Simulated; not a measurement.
# YTmO3: the cost of one run

Method: DFT PBE, scalar-relativistic, plane waves, PAW; 4f electrons in the core of a trivalent norm-conserving potential.

## (1) The system as given

The structure is cubic, space group Pm-3m (No. 221). The conventional cell has a = 3.953 Å, b = 3.953 Å, c = 3.953 Å, α = 90.00°, β = 90.00°, γ = 90.00°. Y (site symmetry m-3m) is surrounded by 12 O at 2.79 Å. Around Tm (site symmetry m-3m) lie 6 O at 1.98 Å. O (site symmetry 4/mmm) has 2 Tm at 1.98 Å and 4 Y at 2.79 Å in its first shell of neighbours.

Structure file:

```cif
data_structure
_symmetry_space_group_name_H-M 'P 1'
_symmetry_Int_Tables_number 1
_cell_length_a 3.9526
_cell_length_b 3.9526
_cell_length_c 3.9526
_cell_angle_alpha 90.000
_cell_angle_beta 90.000
_cell_angle_gamma 90.000
_cell_volume 61.75
loop_
_atom_site_label
_atom_site_type_symbol
_atom_site_fract_x
_atom_site_fract_y
_atom_site_fract_z
_atom_site_occupancy
Y1 Y 0.00000 0.00000 0.00000 1
Tm1 Tm 0.50000 0.50000 0.50000 1
O1 O 0.50000 0.50000 0.00000 1
O2 O 0.00000 0.50000 0.50000 1
O3 O 0.50000 0.00000 0.50000 1
```

A structure generator made this guess: species swapped into a database cell of SrCoO3 (Pm-3m, No. 221), with Y on the Sr sites and Tm on the Co sites. Lengths come from tabulated atomic sizes and are only a guess.

## (2) Probe: one point on a coarse mesh

The input, input.yaml:

```yaml
crystal:
  lattice:
    - [3.95260349, 0.0, 0.0]
    - [0.0, 3.95260349, 0.0]
    - [0.0, 0.0, 3.95260349]
  atoms:
    - { symbol: "Y", position: [0.0, 0.0, 0.0] }
    - { symbol: Tm, position: [0.5, 0.5, 0.5] }
    - { symbol: O, position: [0.5, 0.5, 0.0] }
    - { symbol: O, position: [0.0, 0.5, 0.5] }
    - { symbol: O, position: [0.5, 0.0, 0.5] }
basis:
  ecutwfc: 690
kpoints:
  mp_grid: { grid: [4, 4, 4] }
hamiltonian:
  xc: pbe
  pseudopotentials:
    kind: paw
    paw: { Tm: "pseudopotentials/pbe/nc/lanthanide_3plus/Tm.nc.paw" }
scf:
  occupations: { method: gaussian, width: 0.1 }
  lower_state_search: "off"
output:
  forces: true
  stress: true
  eigenvalues: true
```

Run with:

```
$ dft run input.yaml --threads 1 --pin off --max-ram 2560MiB --backend cpu --events-out ev --progress --plain --runs-dir out
```

**Question.** How long does this run take on 1 thread of Arm Neoverse N1, shared host, and how much memory does it need?

About 4.3 s, with a peak of 0.33 GiB.
